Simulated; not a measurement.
What does this script print? It uses the program's Python interface.

`c2h7als2_bde.py`
```python
"""X-H bond energies of C2H7AlS2 without relaxation."""

import dft


def energy_of(molecule, charge=0, unpaired=0):
    calc = molecule.calculation().basis(gaussian="cc-pVDZ").functional("cam_b3lyp")
    if charge:
        calc = calc.charge(charge)
    if unpaired:
        calc = calc.spin("collinear", total=unpaired)
    return calc.run().report["free_energy_ev"]

GEOMETRY = """
C    -0.27760    1.19480    1.05800
C     0.62560    0.05460    0.96370
Al    0.44370   -0.87640   -0.80990
S    -0.07010   -3.04500   -0.87520
S     0.87380    0.25180   -2.73320
H    -0.21730    1.75260    2.03160
H    -0.06810    1.98040    0.25300
H    -1.33790    0.91220    0.92960
H     1.67790    0.42980    1.12990
H     0.39880   -0.66600    1.79630
H    -1.51740   -2.71240   -0.91890
H    -0.45450    0.66850   -2.79100
"""

def without(molecule, index):
    rest = dft.Crystal.molecule()
    for i, site in enumerate(molecule.cartesian_sites):
        if i != index:
            rest = rest.atom(site.symbol, site.position_ang)
    return rest

geometry = dft.Crystal.molecule()
for line in GEOMETRY.strip().splitlines():
    symbol, *xyz = line.split()
    geometry = geometry.atom(symbol, [float(v) for v in xyz])

whole = energy_of(geometry, 0)
hydrogen = energy_of(dft.Crystal.molecule().atom("H", (0, 0, 0)), 0, 1)
print(f"E(molecule) = {whole:.5f} eV, E(H) = {hydrogen:.5f} eV")
for index in [7, 9, 11]:
    radical = energy_of(without(geometry, index), 0, 1)
    print(f"H{index}: homolysis {23.060548 * (radical + hydrogen - whole):.1f} kcal/mol")
    anion = energy_of(without(geometry, index), -1)
    print(f"H{index}: loss of a proton {23.060548 * (anion - whole):.1f} kcal/mol")
```

Output of `python c2h7als2_bde.py`:
```text
E(molecule) = -30456.88155 eV, E(H) = -13.54839 eV
H7: homolysis 109.1 kcal/mol
H7: loss of a proton 422.0 kcal/mol
H9: homolysis 107.5 kcal/mol
H9: loss of a proton 413.1 kcal/mol
H11: homolysis 83.6 kcal/mol
H11: loss of a proton 340.5 kcal/mol
```

Total energies depend on the basis set; only differences at equal settings carry meaning. The geometry is a force-field or estimated start, not a minimum of this method, and the basis set is short of its limit. All parts are taken at fixed geometry, without zero-point energy. Anions want diffuse functions, which this basis lacks. Hardware and time: 40 s on 1 thread of Intel(R) Xeon(R) 6975P-C (Granite Rapids), with other jobs on the host, peak memory 0.53 GiB.
